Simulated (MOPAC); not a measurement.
# InBr3 (indium tribromide): PM6

Aim: the vertical ionisation energy of InBr3 (indium tribromide) at PM6, from 2 runs. 

The calculation is run with MOPAC 23.2.5.

## (1) The structure to begin with

The species is InBr3 (4 atoms), meant as a singlet with charge 0. As SMILES, `[Br][In]([Br])[Br]`. Geometry: optimised at PM6.

Bond lengths: Br1–In2 2.481 Å, In2–Br3 2.481 Å, In2–Br4 2.481 Å. Angles: Br1–In2–Br3 120.0°, Br1–In2–Br4 120.0°, Br3–In2–Br4 120.0°.

## (2) Vibrational wavenumbers at PM6

The input, run.mop:

```
PM6 THERMO(298,398,100) FORCE AUX(PRECISION=6) T=10M THREADS=1
Br3In

Br     1.653920 1    -0.095602 1     1.836868 1
In    -0.007060 1    -0.004501 1    -0.003210 1
Br    -1.216092 1    -2.060257 1    -0.685202 1
Br    -0.459007 1     2.141751 1    -1.161871 1
```

Launch:

```bash
$ mopac run.mop
```

run.out:

```text
MOPAC v23.2.5
PM6 CALCULATION RESULTS
[...]
           Empirical Formula: Br3 In  =     4 atoms
      MOLECULAR POINT GROUP   :   D3h
[...]
 DIPOLE           X         Y         Z       TOTAL
 POINT-CHG.    -0.001    -0.001     0.001     0.001
 HYBRID         0.000     0.000     0.000     0.000
 SUM           -0.001    -0.001     0.001     0.001
          GRADIENT NORM =   0.02640
[...]
          ZERO POINT ENERGY       1.544 KCAL/MOL
[...]
 FREQUENCY            56.80         In2 -- Br4         +47.1% (173.3%)      0.0%
[...]
 FREQUENCY            73.28         Br1 -- In2         +33.3% ( 78.4%)      0.0%
[...]
 FREQUENCY           235.31         Br1 -- In2         +33.3% ( 57.0%)    100.0%
[...]
 FREQUENCY           328.92         In2 -- Br3         +48.4% ( 86.2%)     99.1%
[...]
   TEMP. (K)   PARTITION FUNCTION   H.O.F.    ENTHALPY  HEAT CAPACITY ENTROPY
                                   KCAL/MOL   CAL/MOLE    CAL/K/MOL  CAL/K/MOL
 298.00  VIB.     0.1357D+03                  2324.1153    10.9375    17.5574
         ROT.     0.3603D+06                   888.2803     2.9808    28.4067
         INT.     0.4890D+08                  3212.3956    13.9183    45.9640
         TRA.     0.6454D+28                  1480.4672     4.9680    43.4884
         TOT.                      -57.279    4692.8628    18.8864    89.4524
 298.00  VIB.     0.1357D+03                  2324.1153    10.9375    17.5574
         ROT.     0.3603D+06                   888.2803     2.9808    28.4067
[...]
           FORCE CONSTANT IN CARTESIAN COORDINATES (Millidynes/A)
    ATOM   CHEMICAL       X               Y               Z
   NUMBER   SYMBOL  FORCE CONSTANT  FORCE CONSTANT  FORCE CONSTANT
      1      Br        2.537077        0.067098        0.027245
      2      In        3.797196        3.797195        0.245656
      3      Br        0.684208        1.919967        0.027245
      4      Br        0.684977        1.919198        0.027245
[...]
 * JOB ENDED NORMALLY *
[...]
```

Run time: 0.08 s. Hardware: 1 thread of Arm Neoverse V1, shared host.

## (3) The doublet cation: a single-point energy at PM6

The input, job.mop:

```
PM6 UHF CHARGE=1 DOUBLET DISP 1SCF AUX(PRECISION=9) THREADS=1
PM6 energy

Br 1.653920 1 -0.095602 1 1.836868 1
In -0.007060 1 -0.004501 1 -0.003210 1
Br -1.216092 1 -2.060257 1 -0.685202 1
Br -0.459007 1 2.141751 1 -1.161871 1
```

Launch:

```bash
$ mopac job.mop
```

job.out (excerpt; [...] marks lines left out):

```text
MOPAC v23.2.5
PM6 CALCULATION RESULTS
[...]
           Empirical Formula: Br3 In  =     4 atoms
      MOLECULAR POINT GROUP   :   D3h
[...]
     SCF FIELD WAS ACHIEVED
[...]
                              SUM =        189.77924 KCAL/MOL = FINAL HEAT OF FORMATION
          TOTAL ENERGY            =       -731.25336 EV
          ELECTRONIC ENERGY       =      -1492.56738 EV
          CORE-CORE REPULSION     =        761.31403 EV
          COSMO AREA              =        154.81 SQUARE ANGSTROMS
          COSMO VOLUME            =        146.79 CUBIC ANGSTROMS
          IONIZATION POTENTIAL    =         15.154946 EV
          ALPHA SOMO LUMO (EV)    =        -15.162 -7.660
          BETA  SOMO LUMO (EV)    =        -15.155-10.000
          NO. OF ALPHA ELECTRONS  =         12
          NO. OF BETA  ELECTRONS  =         11
          MOLECULAR WEIGHT        =        354.5320         POINT GROUP:  D3h
[...]
                             CARTESIAN COORDINATES
   1   Br        1.653920000    -0.095602000     1.836868000
   2   In       -0.007060000    -0.004501000    -0.003210000
   3   Br       -1.216092000    -2.060257000    -0.685202000
   4   Br       -0.459007000     2.141751000    -1.161871000
           Empirical Formula: Br3 In  =     4 atoms
      MOLECULAR POINT GROUP   :   D3h
[...]
              NET ATOMIC CHARGES AND DIPOLE CONTRIBUTIONS
  ATOM NO.   TYPE          CHARGE      No. of ELECS.   s-Pop       p-Pop       d-Pop
    1         Br          -0.045853        7.0459     1.98860     5.05524     0.00202
    2         In           0.651256        2.3487     0.99734     1.35140
    3         Br           0.439598        6.5604     1.98025     4.57774     0.00241
    4         Br          -0.045001        7.0450     1.98859     5.05439     0.00202
 DIPOLE           X         Y         Z       TOTAL
 POINT-CHG.    -2.821    -4.784    -1.594     5.778
 HYBRID        -0.279    -0.478    -0.156     0.575
 SUM           -3.100    -5.262    -1.751     6.353
[...]
                    (S**2)  =    0.754822
[...]
 * JOB ENDED NORMALLY *
[...]
```

Wall time 0.06 s (1 thread of Arm Neoverse V1, shared host).

## (4) Results

Level: PM6.

| quantity | value |
| --- | --- |
| run 2, PM6: heat of formation | -57.3 kcal/mol |
| doublet cation: total energy | -26.87307 Eh |
| doublet cation: HOMO energy (over α and β) | -15.16 eV |
| doublet cation: heat of formation | 189.8 kcal/mol |
| doublet cation: ⟨S²⟩ | 0.755 |
| vertical ionisation energy (to the doublet cation) | 10.713 eV |

**Reading.** The vertical ionisation energy comes to 10.71 eV (247 kcal/mol).
